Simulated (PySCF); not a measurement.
# C3H10Si2: core binding energies at several levels of theory, part 2 of 4

PySCF 2.14.0. Atoms count from 0. The steps go on from the part before.

### Step 5. X-ray photoelectron lines: PBE0, X2C

Job settings and geometry (Å):

```
{"job": {"kind": "xps", "xc": "PBE0"}, "charge": 0, "multiplicity": 1}
C     -2.591437     0.871564    -0.504915
Si    -1.594939    -0.392212     0.468054
C      0.226557     0.060765     0.491300
C      1.191962    -0.668767    -0.096949
Si     3.009019    -0.212628    -0.091180
H     -2.480466     1.875928    -0.068159
H     -3.662165     0.615883    -0.501169
H     -2.249262     0.912846    -1.550155
H     -1.722145    -1.751368    -0.146733
H     -2.111166    -0.451122     1.873366
H      0.518854     0.989118     1.006403
H      0.900703    -1.597381    -0.610782
H      3.177771     1.115487     0.572811
H      3.543270    -0.141383    -1.487424
H      3.813500    -1.237108     0.645898
```

Method: delta-SCF UKS PBE0, pcX-2 on the ionised atom, pcseg-1 elsewhere, spin-free X2C.

The program printed:

```text
ground state, core basis on atom 0 (C), 159 functions
  cycle   1  E = -699.97797896  |g| = 3.66e-01
  cycle   2  E = -699.96973221  |g| = 4.02e-01
  cycle   3  E = -700.01333908  |g| = 2.59e-02
  cycle   4  E = -700.01344728  |g| = 2.05e-02
  cycle   5  E = -700.01355559  |g| = 4.98e-03
  cycle   6  E = -700.01356304  |g| = 7.79e-04
  cycle   7  E = -700.01356299  |g| = 2.96e-04
  E(ground) = -700.01378750 Eh
hole in C 1s of atom 0
  cycle   1  E = -688.80375894  |g| = 1.51e+00
  cycle   2  E = -688.49093044  |g| = 1.55e+00
  cycle   3  E = -689.34132795  |g| = 2.42e-01
  cycle   4  E = -689.36176382  |g| = 9.40e-02
  cycle   5  E = -689.36631452  |g| = 3.11e-02
  cycle   6  E = -689.36678645  |g| = 9.79e-03
  cycle   7  E = -689.36684184  |g| = 2.27e-03
  cycle   8  E = -689.36684603  |g| = 7.78e-04
  cycle   9  E = -689.36684742  |g| = 2.69e-04
  E(ion) = -689.36699717 Eh   <S^2> = 0.7628   hole on atom = 1.000   binding energy = 289.714 eV
ground state, core basis on atom 1 (Si), 170 functions
  cycle   1  E = -700.08124776  |g| = 2.08e-01
  cycle   2  E = -700.08129650  |g| = 2.77e-02
  cycle   3  E = -700.08126132  |g| = 2.47e-02
  cycle   4  E = -700.08137793  |g| = 8.64e-03
  cycle   5  E = -700.08139673  |g| = 1.21e-03
  cycle   6  E = -700.08139817  |g| = 1.52e-04
  E(ground) = -700.08166818 Eh
hole in Si 1s of atom 1
  cycle   1  E = -631.23368377  |g| = 4.39e+00
  cycle   2  E = -631.62228798  |g| = 1.90e+00
  cycle   3  E = -632.10667529  |g| = 6.12e-01
  cycle   4  E = -632.25734973  |g| = 3.23e-01
  cycle   5  E = -632.31129633  |g| = 1.04e-01
  cycle   6  E = -632.31691703  |g| = 1.43e-02
  cycle   7  E = -632.31700724  |g| = 6.59e-03
  cycle   8  E = -632.31703393  |g| = 7.35e-04
  cycle   9  E = -632.31703451  |g| = 3.35e-04
  E(ion) = -632.31728243 Eh   <S^2> = 0.7519   hole on atom = 1.000   binding energy = 1843.963 eV
hole in Si 2p of atom 1
  cycle   1  E = -695.84458588  |g| = 1.23e+00
  cycle   2  E = -695.85072034  |g| = 9.57e-01
  cycle   3  E = -696.14317487  |g| = 2.44e-01
  cycle   4  E = -696.17018389  |g| = 1.23e-01
  cycle   5  E = -696.17778457  |g| = 3.26e-02
  cycle   6  E = -696.17833208  |g| = 7.69e-03
  cycle   7  E = -696.17836709  |g| = 1.05e-03
  cycle   8  E = -696.17836829  |g| = 4.99e-04
  E(ion) = -696.17862528 Eh   <S^2> = 0.7527   hole on atom = 1.002   binding energy = 106.207 eV
  2p3/2 = 106.014 eV   2p1/2 = 106.630 eV
ground state, core basis on atom 2 (C), 159 functions
  cycle   1  E = -700.01533624  |g| = 5.91e-02
  cycle   2  E = -700.01528066  |g| = 2.26e-02
  cycle   3  E = -700.01522093  |g| = 2.76e-02
  cycle   4  E = -700.01542320  |g| = 3.69e-03
  cycle   5  E = -700.01542797  |g| = 5.00e-04
  cycle   6  E = -700.01542831  |g| = 5.56e-05
  E(ground) = -700.01560951 Eh
hole in C 1s of atom 2
  cycle   1  E = -688.78594983  |g| = 1.52e+00
  cycle   2  E = -687.96818046  |g| = 1.86e+00
  cycle   3  E = -689.31417435  |g| = 3.33e-01
  cycle   4  E = -689.36536613  |g| = 1.21e-01
  cycle   5  E = -689.37199019  |g| = 4.16e-02
  cycle   6  E = -689.37303062  |g| = 9.08e-03
  cycle   7  E = -689.37312358  |g| = 4.57e-03
  cycle   8  E = -689.37317205  |g| = 2.84e-03
  cycle   9  E = -689.37320357  |g| = 1.74e-03
  cycle  10  E = -689.37321076  |g| = 4.04e-04
  E(ion) = -689.37328385 Eh   <S^2> = 0.7878   hole on atom = 1.000   binding energy = 289.592 eV
ground state, core basis on atom 3 (C), 159 functions
  cycle   1  E = -700.01540950  |g| = 6.07e-02
  cycle   2  E = -700.01514215  |g| = 3.89e-02
  cycle   3  E = -700.01521357  |g| = 3.49e-02
  cycle   4  E = -700.01553692  |g| = 9.43e-04
  cycle   5  E = -700.01553543  |g| = 1.11e-04
  E(ground) = -700.01573454 Eh
hole in C 1s of atom 3
  cycle   1  E = -688.78430963  |g| = 1.52e+00
  cycle   2  E = -687.88539668  |g| = 1.90e+00
  cycle   3  E = -689.30057294  |g| = 3.58e-01
  cycle   4  E = -689.35725711  |g| = 1.56e-01
  cycle   5  E = -689.37032259  |g| = 5.35e-02
  cycle   6  E = -689.37176657  |g| = 8.89e-03
  cycle   7  E = -689.37184770  |g| = 6.08e-03
  cycle   8  E = -689.37190106  |g| = 3.08e-03
  cycle   9  E = -689.37192975  |g| = 1.55e-03
  cycle  10  E = -689.37193940  |g| = 4.52e-04
  E(ion) = -689.37201827 Eh   <S^2> = 0.7854   hole on atom = 1.000   binding energy = 289.630 eV
ground state, core basis on atom 4 (Si), 170 functions
  cycle   1  E = -700.07957187  |g| = 2.08e-01
  cycle   2  E = -700.07959839  |g| = 2.93e-02
  cycle   3  E = -700.07952993  |g| = 2.91e-02
  cycle   4  E = -700.07971015  |g| = 8.70e-03
  cycle   5  E = -700.07973034  |g| = 1.41e-03
  cycle   6  E = -700.07973125  |g| = 1.42e-04
  E(ground) = -700.07998663 Eh
hole in Si 1s of atom 4
  cycle   1  E = -631.22784397  |g| = 4.38e+00
  cycle   2  E = -631.66058844  |g| = 1.87e+00
  cycle   3  E = -632.12354548  |g| = 5.75e-01
  cycle   4  E = -632.24385967  |g| = 3.32e-01
  cycle   5  E = -632.30350983  |g| = 8.93e-02
  cycle   6  E = -632.30755385  |g| = 1.63e-02
  cycle   7  E = -632.30768342  |g| = 6.29e-03
  cycle   8  E = -632.30770830  |g| = 8.53e-04
  cycle   9  E = -632.30770874  |g| = 3.42e-04
  E(ion) = -632.30796091 Eh   <S^2> = 0.7519   hole on atom = 1.000   binding energy = 1844.171 eV
hole in Si 2p of atom 4
  cycle   1  E = -695.83809818  |g| = 1.22e+00
  cycle   2  E = -695.88057785  |g| = 9.12e-01
  cycle   3  E = -696.13463567  |g| = 2.37e-01
  cycle   4  E = -696.16020652  |g| = 1.21e-01
  cycle   5  E = -696.16757931  |g| = 2.92e-02
  cycle   6  E = -696.16801769  |g| = 8.05e-03
  cycle   7  E = -696.16805657  |g| = 1.14e-03
  cycle   8  E = -696.16805815  |g| = 5.57e-04
  cycle   9  E = -696.16805802  |g| = 2.42e-04
  E(ion) = -696.16831185 Eh   <S^2> = 0.7528   hole on atom = 1.002   binding energy = 106.442 eV
  2p3/2 = 106.243 eV   2p1/2 = 106.859 eV
```

Wall time 56 s (1 thread of Arm Neoverse V1, shared host); peak memory 0.74 GiB.

The holes in one table. −ε is the ground-state orbital energy:

```csv
hole,stands for,environment,ΔSCF (eV; 2p as the shell's mean),−ε (eV),⟨S²⟩
C1s on C0,C0,methyl carbon bonded to Si,289.71,278.1,0.763
Si1s on Si1,Si1,"silicon bonded to 2 C, 2 H",1843.96,1806.4,0.752
Si2p on Si1,Si1,"silicon bonded to 2 C, 2 H",106.22,99.3,0.753
C1s on C2,C2,alkene CH,289.59,278.6,0.788
C1s on C3,C3,alkene CH,289.63,278.6,0.785
Si1s on Si4,Si4,"silicon bonded to C, 3 H",1844.17,1806.5,0.752
Si2p on Si4,Si4,"silicon bonded to C, 3 H",106.45,99.4,0.753
```

With the spin-orbit splitting: Si1 2p3/2 106.01, 2p1/2 106.63 eV; Si4 2p3/2 106.24, 2p1/2 106.86 eV. The table gives each 2p level as the mean over the whole 2p shell (two parts 2p3/2, one part 2p1/2), which differs a little from the single hole in the log.

### Step 6. X-ray photoelectron lines: PBE, X2C

Same as in step 5 but for these lines:

```diff
@@ -1,2 +1,2 @@
-{"job": {"kind": "xps", "xc": "PBE0"}, "charge": 0, "multiplicity": 1}
+{"job": {"kind": "xps", "xc": "PBE"}, "charge": 0, "multiplicity": 1}
 C     -2.591437     0.871564    -0.504915
```

With the program's defaults for keys left out, this is: delta-SCF UKS PBE, pcX-2 on the ionised atom, pcseg-1 elsewhere, spin-free X2C.

The program printed:

```text
ground state, core basis on atom 0 (C), 159 functions
  cycle   1  E = -699.85631597  |g| = 5.43e-01
  cycle   2  E = -699.73579438  |g| = 8.39e-01
  cycle   3  E = -699.93608108  |g| = 6.69e-02
  cycle   4  E = -699.93676817  |g| = 5.96e-02
  cycle   5  E = -699.93773493  |g| = 1.49e-02
  cycle   6  E = -699.93779874  |g| = 4.05e-03
  cycle   7  E = -699.93780320  |g| = 1.24e-03
  cycle   8  E = -699.93780327  |g| = 2.00e-04
  E(ground) = -699.93804880 Eh
hole in C 1s of atom 0
  cycle   1  E = -688.73864282  |g| = 1.52e+00
  cycle   2  E = -687.73616221  |g| = 2.01e+00
  cycle   3  E = -689.23055288  |g| = 3.77e-01
  cycle   4  E = -689.23714939  |g| = 3.27e-01
  cycle   5  E = -689.29801885  |g| = 1.04e-01
  cycle   6  E = -689.30307540  |g| = 3.94e-02
  cycle   7  E = -689.30395397  |g| = 6.06e-03
  cycle   8  E = -689.30397799  |g| = 1.72e-03
  cycle   9  E = -689.30397853  |g| = 3.53e-04
  E(ion) = -689.30412972 Eh   <S^2> = 0.7604   hole on atom = 1.000   binding energy = 289.364 eV
ground state, core basis on atom 1 (Si), 170 functions
  cycle   1  E = -700.00603345  |g| = 2.67e-01
  cycle   2  E = -700.00596532  |g| = 4.59e-02
  cycle   3  E = -700.00521732  |g| = 6.30e-02
  cycle   4  E = -700.00601048  |g| = 3.00e-02
  cycle   5  E = -700.00624953  |g| = 2.99e-03
  cycle   6  E = -700.00625287  |g| = 6.57e-04
  cycle   7  E = -700.00625276  |g| = 1.22e-04
  E(ground) = -700.00656487 Eh
hole in Si 1s of atom 1
  cycle   1  E = -631.19148922  |g| = 4.42e+00
  cycle   2  E = -630.67444592  |g| = 2.51e+00
  cycle   3  E = -631.35899386  |g| = 1.17e+00
  cycle   4  E = -631.99925453  |g| = 6.86e-01
  cycle   5  E = -632.21837512  |g| = 3.47e-01
  cycle   6  E = -632.28263876  |g| = 4.85e-02
  cycle   7  E = -632.28339198  |g| = 3.39e-02
  cycle   8  E = -632.28413671  |g| = 5.55e-03
  cycle   9  E = -632.28415684  |g| = 1.56e-03
  cycle  10  E = -632.28415786  |g| = 6.45e-04
  cycle  11  E = -632.28415722  |g| = 1.10e-04
  E(ion) = -632.28444586 Eh   <S^2> = 0.7514   hole on atom = 1.000   binding energy = 1842.813 eV
hole in Si 2p of atom 1
  cycle   1  E = -695.77843185  |g| = 1.24e+00
  cycle   2  E = -695.31578644  |g| = 1.38e+00
  cycle   3  E = -695.97362959  |g| = 4.67e-01
  cycle   4  E = -696.06426255  |g| = 3.00e-01
  cycle   5  E = -696.11108084  |g| = 8.74e-02
  cycle   6  E = -696.11492597  |g| = 2.77e-02
  cycle   7  E = -696.11542076  |g| = 3.30e-03
  cycle   8  E = -696.11542422  |g| = 1.85e-03
  cycle   9  E = -696.11542773  |g| = 5.51e-04
  cycle  10  E = -696.11542865  |g| = 9.63e-05
  E(ion) = -696.11572662 Eh   <S^2> = 0.7517   hole on atom = 1.002   binding energy = 105.875 eV
  2p3/2 = 105.680 eV   2p1/2 = 106.304 eV
ground state, core basis on atom 2 (C), 159 functions
  cycle   1  E = -699.93923242  |g| = 7.47e-02
  cycle   2  E = -699.93874882  |g| = 4.71e-02
  cycle   3  E = -699.93813163  |g| = 6.74e-02
  cycle   4  E = -699.93936671  |g| = 1.24e-02
  cycle   5  E = -699.93941404  |g| = 2.18e-03
  cycle   6  E = -699.93941483  |g| = 2.40e-04
  E(ground) = -699.93960374 Eh
hole in C 1s of atom 2
  cycle   1  E = -688.72363878  |g| = 1.53e+00
  cycle   2  E = -686.61250063  |g| = 2.41e+00
  cycle   3  E = -689.15607731  |g| = 4.78e-01
  cycle   4  E = -689.20204505  |g| = 4.28e-01
  cycle   5  E = -689.29268658  |g| = 1.86e-01
  cycle   6  E = -689.31085925  |g| = 2.87e-02
  cycle   7  E = -689.31137264  |g| = 5.91e-03
  cycle   8  E = -689.31139464  |g| = 2.50e-03
  cycle   9  E = -689.31139795  |g| = 1.07e-03
  cycle  10  E = -689.31140035  |g| = 4.24e-04
  E(ion) = -689.31145898 Eh   <S^2> = 0.7740   hole on atom = 1.000   binding energy = 289.207 eV
ground state, core basis on atom 3 (C), 159 functions
  cycle   1  E = -699.93929738  |g| = 7.57e-02
  cycle   2  E = -699.93801138  |g| = 7.35e-02
  cycle   3  E = -699.93809199  |g| = 7.08e-02
  cycle   4  E = -699.93948945  |g| = 3.18e-03
  cycle   5  E = -699.93949207  |g| = 7.17e-04
  cycle   6  E = -699.93949403  |g| = 2.13e-04
  E(ground) = -699.93970343 Eh
hole in C 1s of atom 3
  cycle   1  E = -688.72182898  |g| = 1.53e+00
  cycle   2  E = -686.44931510  |g| = 2.44e+00
  cycle   3  E = -689.08198702  |g| = 5.99e-01
  cycle   4  E = -689.16568435  |g| = 5.12e-01
  cycle   5  E = -689.29329750  |g| = 1.78e-01
  cycle   6  E = -689.30838140  |g| = 5.27e-02
  cycle   7  E = -689.30984616  |g| = 1.60e-02
  cycle   8  E = -689.30999571  |g| = 3.31e-03
  cycle   9  E = -689.31000433  |g| = 7.72e-04
  cycle  10  E = -689.31000612  |g| = 3.02e-04
  E(ion) = -689.31007331 Eh   <S^2> = 0.7730   hole on atom = 1.000   binding energy = 289.247 eV
ground state, core basis on atom 4 (Si), 170 functions
  cycle   1  E = -700.00437282  |g| = 2.67e-01
  cycle   2  E = -700.00432817  |g| = 4.47e-02
  cycle   3  E = -700.00388540  |g| = 5.42e-02
  cycle   4  E = -700.00439270  |g| = 2.66e-02
  cycle   5  E = -700.00458116  |g| = 4.40e-03
  cycle   6  E = -700.00458861  |g| = 7.02e-04
  cycle   7  E = -700.00458792  |g| = 1.21e-04
  E(ground) = -700.00486989 Eh
hole in Si 1s of atom 4
  cycle   1  E = -631.18560109  |g| = 4.42e+00
  cycle   2  E = -628.75265682  |g| = 3.05e+00
  cycle   3  E = -616.27898354  |g| = 3.50e+00
  cycle   4  E = -632.12598415  |g| = 4.87e-01
  cycle   5  E = -632.04737713  |g| = 6.33e-01
  cycle   6  E = -632.25760727  |g| = 1.71e-01
  cycle   7  E = -632.27465052  |g| = 1.99e-02
  cycle   8  E = -632.27467636  |g| = 1.83e-02
  cycle   9  E = -632.27488928  |g| = 1.28e-03
  cycle  10  E = -632.27488960  |g| = 3.39e-04
  E(ion) = -632.27517635 Eh   <S^2> = 0.7515   hole on atom = 1.000   binding energy = 1843.019 eV
hole in Si 2p of atom 4
  cycle   1  E = -695.77187025  |g| = 1.23e+00
  cycle   2  E = -694.95121470  |g| = 1.55e+00
  cycle   3  E = -695.89974521  |g| = 5.44e-01
  cycle   4  E = -696.02640095  |g| = 3.74e-01
  cycle   5  E = -696.09625251  |g| = 1.23e-01
  cycle   6  E = -696.10427424  |g| = 3.75e-02
  cycle   7  E = -696.10510739  |g| = 6.64e-03
  cycle   8  E = -696.10513307  |g| = 2.22e-03
  cycle   9  E = -696.10513639  |g| = 5.66e-04
  cycle  10  E = -696.10513744  |g| = 2.56e-04
  E(ion) = -696.10542431 Eh   <S^2> = 0.7518   hole on atom = 1.002   binding energy = 106.109 eV
  2p3/2 = 105.908 eV   2p1/2 = 106.532 eV
```

Wall time 29 s (1 thread of Arm Neoverse V1, shared host); peak memory 0.7 GiB.

The holes in one table. −ε is the ground-state orbital energy:

```csv
hole,stands for,environment,ΔSCF (eV; 2p as the shell's mean),−ε (eV),⟨S²⟩
C1s on C0,C0,methyl carbon bonded to Si,289.36,268.9,0.760
Si1s on Si1,Si1,"silicon bonded to 2 C, 2 H",1842.81,1783.2,0.751
Si2p on Si1,Si1,"silicon bonded to 2 C, 2 H",105.89,93.8,0.752
C1s on C2,C2,alkene CH,289.21,269.3,0.774
C1s on C3,C3,alkene CH,289.25,269.4,0.773
Si1s on Si4,Si4,"silicon bonded to C, 3 H",1843.02,1783.3,0.751
Si2p on Si4,Si4,"silicon bonded to C, 3 H",106.12,93.9,0.752
```

With the spin-orbit splitting: Si1 2p3/2 105.68, 2p1/2 106.30 eV; Si4 2p3/2 105.91, 2p1/2 106.53 eV. The table gives each 2p level as the mean over the whole 2p shell (two parts 2p3/2, one part 2p1/2), which differs a little from the single hole in the log.

### Step 7. Core holes by ΔSCF: HF, X2C

Same as in step 6 but for these lines:

```diff
@@ -1,2 +1,2 @@
-{"job": {"kind": "xps", "xc": "PBE"}, "charge": 0, "multiplicity": 1}
+{"job": {"kind": "xps", "xc": "HF"}, "charge": 0, "multiplicity": 1}
 C     -2.591437     0.871564    -0.504915
```

Method: delta-SCF UKS HF, pcX-2 on the ionised atom, pcseg-1 elsewhere, spin-free X2C.

The program printed:

```text
ground state, core basis on atom 0 (C), 159 functions
  cycle   1  E = -698.30303323  |g| = 3.55e-01
  cycle   2  E = -698.36011479  |g| = 9.93e-02
  cycle   3  E = -698.36513713  |g| = 2.92e-02
  cycle   4  E = -698.36546234  |g| = 6.58e-03
  cycle   5  E = -698.36548329  |g| = 1.76e-03
  cycle   6  E = -698.36548527  |g| = 7.12e-04
  cycle   7  E = -698.36548549  |g| = 1.77e-04
  E(ground) = -698.36548549 Eh
hole in C 1s of atom 0
  cycle   1  E = -687.14858623  |g| = 1.49e+00
  cycle   2  E = -687.51577926  |g| = 7.56e-01
  cycle   3  E = -687.70388137  |g| = 9.69e-02
  cycle   4  E = -687.70803493  |g| = 2.08e-02
  cycle   5  E = -687.70864475  |g| = 1.28e-02
  cycle   6  E = -687.70896189  |g| = 6.57e-03
  cycle   7  E = -687.70905693  |g| = 2.27e-03
  cycle   8  E = -687.70906620  |g| = 9.54e-04
  cycle   9  E = -687.70906803  |g| = 5.07e-04
  cycle  10  E = -687.70906881  |g| = 3.55e-04
  E(ion) = -687.70906881 Eh   <S^2> = 0.7841   hole on atom = 1.000   binding energy = 289.976 eV
ground state, core basis on atom 1 (Si), 170 functions
  cycle   1  E = -698.43498893  |g| = 7.28e-02
  cycle   2  E = -698.43519655  |g| = 7.44e-03
  cycle   3  E = -698.43520837  |g| = 2.39e-03
  cycle   4  E = -698.43521010  |g| = 7.34e-04
  cycle   5  E = -698.43521035  |g| = 2.31e-04
  E(ground) = -698.43521035 Eh
hole in Si 1s of atom 1
  cycle   1  E = -629.50164654  |g| = 4.32e+00
  cycle   2  E = -630.44554650  |g| = 1.01e+00
  cycle   3  E = -630.55349320  |g| = 1.02e-01
  cycle   4  E = -630.55717521  |g| = 3.48e-02
  cycle   5  E = -630.55781382  |g| = 7.89e-03
  cycle   6  E = -630.55788768  |g| = 3.95e-03
  cycle   7  E = -630.55791139  |g| = 1.83e-03
  cycle   8  E = -630.55792006  |g| = 1.01e-03
  cycle   9  E = -630.55792324  |g| = 6.44e-04
  cycle  10  E = -630.55792521  |g| = 5.01e-04
  cycle  11  E = -630.55792646  |g| = 4.74e-04
  E(ion) = -630.55792646 Eh   <S^2> = 0.7550   hole on atom = 1.000   binding energy = 1847.035 eV
hole in Si 2p of atom 1
  cycle   1  E = -694.21343216  |g| = 1.21e+00
  cycle   2  E = -694.50053066  |g| = 4.13e-01
  cycle   3  E = -694.53747190  |g| = 4.55e-02
  cycle   4  E = -694.53863250  |g| = 2.40e-02
  cycle   5  E = -694.53900825  |g| = 7.29e-03
  cycle   6  E = -694.53910588  |g| = 4.01e-03
  cycle   7  E = -694.53913850  |g| = 1.77e-03
  cycle   8  E = -694.53914678  |g| = 9.39e-04
  cycle   9  E = -694.53914959  |g| = 6.36e-04
  cycle  10  E = -694.53915146  |g| = 5.46e-04
  cycle  11  E = -694.53915303  |g| = 5.24e-04
  cycle  12  E = -694.53915553  |g| = 5.01e-04
  cycle  13  E = -694.53916166  |g| = 4.48e-04
  E(ion) = -694.53916166 Eh   <S^2> = 0.7609   hole on atom = 1.002   binding energy = 106.017 eV
  2p3/2 = 105.826 eV   2p1/2 = 106.420 eV
ground state, core basis on atom 2 (C), 159 functions
  cycle   1  E = -698.36784977  |g| = 2.80e-02
  cycle   2  E = -698.36795928  |g| = 4.98e-03
  cycle   3  E = -698.36796703  |g| = 2.53e-03
  cycle   4  E = -698.36796892  |g| = 5.39e-04
  cycle   5  E = -698.36796910  |g| = 1.67e-04
  E(ground) = -698.36796910 Eh
hole in C 1s of atom 2
  cycle   1  E = -687.12916901  |g| = 1.50e+00
  cycle   2  E = -687.41796879  |g| = 9.25e-01
  cycle   3  E = -687.70876704  |g| = 1.36e-01
  cycle   4  E = -687.71800680  |g| = 3.96e-02
  cycle   5  E = -687.71935860  |g| = 2.21e-02
  cycle   6  E = -687.72078124  |g| = 1.58e-02
  cycle   7  E = -687.72210850  |g| = 1.23e-02
  cycle   8  E = -687.72324983  |g| = 8.37e-03
  cycle   9  E = -687.72394611  |g| = 3.83e-03
  cycle  10  E = -687.72402504  |g| = 1.12e-03
  cycle  11  E = -687.72402941  |g| = 3.43e-04
  E(ion) = -687.72402941 Eh   <S^2> = 0.9764   hole on atom = 1.000   binding energy = 289.636 eV
ground state, core basis on atom 3 (C), 159 functions
  cycle   1  E = -698.36799621  |g| = 2.79e-02
  cycle   2  E = -698.36808537  |g| = 7.47e-03
  cycle   3  E = -698.36809677  |g| = 3.84e-03
  cycle   4  E = -698.36810054  |g| = 3.10e-04
  E(ground) = -698.36810054 Eh
hole in C 1s of atom 3
  cycle   1  E = -687.12803541  |g| = 1.50e+00
  cycle   2  E = -687.42044899  |g| = 9.22e-01
  cycle   3  E = -687.70836293  |g| = 1.34e-01
  cycle   4  E = -687.71743071  |g| = 3.92e-02
  cycle   5  E = -687.71876296  |g| = 2.19e-02
  cycle   6  E = -687.72013052  |g| = 1.52e-02
  cycle   7  E = -687.72129973  |g| = 1.15e-02
  cycle   8  E = -687.72219210  |g| = 8.04e-03
  cycle   9  E = -687.72278862  |g| = 3.79e-03
  cycle  10  E = -687.72288786  |g| = 1.07e-03
  cycle  11  E = -687.72289155  |g| = 3.60e-04
  E(ion) = -687.72289155 Eh   <S^2> = 0.9522   hole on atom = 1.000   binding energy = 289.671 eV
ground state, core basis on atom 4 (Si), 170 functions
  cycle   1  E = -698.43326668  |g| = 7.27e-02
  cycle   2  E = -698.43346676  |g| = 8.24e-03
  cycle   3  E = -698.43348072  |g| = 3.34e-03
  cycle   4  E = -698.43348390  |g| = 8.60e-04
  cycle   5  E = -698.43348425  |g| = 2.66e-04
  E(ground) = -698.43348425 Eh
hole in Si 1s of atom 4
  cycle   1  E = -629.49452632  |g| = 4.32e+00
  cycle   2  E = -630.44592499  |g| = 1.00e+00
  cycle   3  E = -630.54359876  |g| = 9.01e-02
  cycle   4  E = -630.54616955  |g| = 3.16e-02
  cycle   5  E = -630.54669513  |g| = 7.32e-03
  cycle   6  E = -630.54677117  |g| = 3.86e-03
  cycle   7  E = -630.54679545  |g| = 1.86e-03
  cycle   8  E = -630.54680462  |g| = 1.00e-03
  cycle   9  E = -630.54680788  |g| = 6.54e-04
  cycle  10  E = -630.54680997  |g| = 5.01e-04
  cycle  11  E = -630.54681130  |g| = 4.68e-04
  E(ion) = -630.54681130 Eh   <S^2> = 0.7552   hole on atom = 1.000   binding energy = 1847.290 eV
hole in Si 2p of atom 4
  cycle   1  E = -694.20599706  |g| = 1.20e+00
  cycle   2  E = -694.49683348  |g| = 3.95e-01
  cycle   3  E = -694.52590838  |g| = 4.14e-02
  cycle   4  E = -694.52690839  |g| = 2.35e-02
  cycle   5  E = -694.52727253  |g| = 7.56e-03
  cycle   6  E = -694.52739401  |g| = 4.09e-03
  cycle   7  E = -694.52743061  |g| = 1.78e-03
  cycle   8  E = -694.52743866  |g| = 8.77e-04
  cycle   9  E = -694.52744098  |g| = 5.02e-04
  cycle  10  E = -694.52744198  |g| = 3.85e-04
  E(ion) = -694.52744198 Eh   <S^2> = 0.7615   hole on atom = 1.002   binding energy = 106.289 eV
  2p3/2 = 106.086 eV   2p1/2 = 106.681 eV
```

Run time: 38 s. Hardware: 1 thread of Arm Neoverse V1, shared host; peak memory 0.74 GiB.

Binding energies by hole, beside the orbital energy of the ground state; the difference holds orbital relaxation and, for a density functional, its self-interaction error:

```csv
hole,stands for,environment,ΔSCF (eV; 2p as the shell's mean),−ε (eV),⟨S²⟩
C1s on C0,C0,methyl carbon bonded to Si,289.98,305.2,0.784
Si1s on Si1,Si1,"silicon bonded to 2 C, 2 H",1847.03,1875.8,0.755
Si2p on Si1,Si1,"silicon bonded to 2 C, 2 H",106.02,114.9,0.761
C1s on C2,C2,alkene CH,289.64 (doubtful),305.8,0.976
C1s on C3,C3,alkene CH,289.67 (doubtful),305.9,0.952
Si1s on Si4,Si4,"silicon bonded to C, 3 H",1847.29,1875.9,0.755
Si2p on Si4,Si4,"silicon bonded to C, 3 H",106.28,115.0,0.761
```

Doubtful: the ion did not converge, its hole moved, or its ⟨S²⟩ is well above 0.75.

With the spin-orbit splitting: Si1 2p3/2 105.83, 2p1/2 106.42 eV; Si4 2p3/2 106.09, 2p1/2 106.68 eV. The table gives each 2p level as the mean over the whole 2p shell (two parts 2p3/2, one part 2p1/2), which differs a little from the single hole in the log.

(Continued in part 3 of 4.)
